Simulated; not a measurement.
# Na7C8S8N8: the cost of one run

Method: DFT LDA, plane waves, PAW, scalar-relativistic, no spin polarisation.

## 1. The structure to begin with

The cell holds 31 atoms (C8N8Na7S8): a = 7.041 Å, b = 14.697 Å, c = 14.153 Å, α = 28.17°, β = 80.21°, γ = 71.62°.

The coordinates stand in the first input below.

## 2. Run 1

170 steps of 1.5 fs under a Langevin thermostat at 1200 K.

input.yaml reads:

```yaml
crystal:
  lattice:
    - [0.0, 4.1157, 5.71302]
    - [13.54152, 0.0, 5.71302]
    - [13.54152, 4.1157, 0.0]
  atoms:
    - { symbol: Na, position: [0.39843, 0.54106, 0.85157] }
    - { symbol: Na, position: [0.95894, 0.60157, 0.29106] }
    - { symbol: Na, position: [0.10157, 0.95894, 0.64843] }
    - { symbol: Na, position: [0.54106, 0.89843, 0.20894] }
    - { symbol: C, position: [0.5084, 0.37261, 0.7416] }
    - { symbol: C, position: [0.12739, 0.4916, 0.12261] }
    - { symbol: C, position: [0.9916, 0.12739, 0.7584] }
    - { symbol: C, position: [0.37261, 0.0084, 0.37739] }
    - { symbol: S, position: [0.092105, 0.028025, 0.157895] }
    - { symbol: S, position: [0.971975, 0.407895, 0.278025] }
    - { symbol: S, position: [0.407895, 0.471975, 0.342105] }
    - { symbol: S, position: [0.528025, 0.092105, 0.221975] }
    - { symbol: "N", position: [0.44707, 0.26119, 0.80293] }
    - { symbol: "N", position: [0.23881, 0.55293, 0.01119] }
    - { symbol: "N", position: [0.05293, 0.23881, 0.69707] }
    - { symbol: "N", position: [0.26119, 0.94707, 0.48881] }
    - { symbol: Na, position: [0.89843, 0.04106, 0.35157] }
    - { symbol: Na, position: [0.45894, 0.10157, 0.79106] }
    - { symbol: Na, position: [0.60157, 0.45894, 0.14843] }
    - { symbol: C, position: [0.0084, 0.87261, 0.2416] }
    - { symbol: C, position: [0.62739, 0.9916, 0.62261] }
    - { symbol: C, position: [0.4916, 0.62739, 0.2584] }
    - { symbol: C, position: [0.87261, 0.5084, 0.87739] }
    - { symbol: S, position: [0.592105, 0.528025, 0.657895] }
    - { symbol: S, position: [0.471975, 0.907895, 0.778025] }
    - { symbol: S, position: [0.907895, 0.971975, 0.842105] }
    - { symbol: S, position: [0.028025, 0.592105, 0.721975] }
    - { symbol: "N", position: [0.94707, 0.76119, 0.30293] }
    - { symbol: "N", position: [0.73881, 0.05293, 0.51119] }
    - { symbol: "N", position: [0.55293, 0.73881, 0.19707] }
    - { symbol: "N", position: [0.76119, 0.44707, 0.98881] }
basis:
  ecutwfc: 420.0
kpoints:
  mp_grid: { grid: [2, 2, 2] }
hamiltonian:
  xc: lda
scf:
  occupations: { method: fermi_dirac, width: 0.05 }
  lower_state_search: "off"
md:
  timestep: 1.5
  n_steps: 170
  ensemble: nvt_langevin
  temperature: 1200.0
  initial_velocities: maxwell_boltzmann
  seed: 945703
  friction: 0.05
```

Started as:

```console
$ dft run input.yaml --threads 4 --pin off --max-ram 10240MiB --backend cpu --events-out ev --progress --plain --runs-dir out
```

What time and memory should one allow on 4 threads of Arm Neoverse V1, shared host?

About 30 min, with a peak of 2.2 GiB.
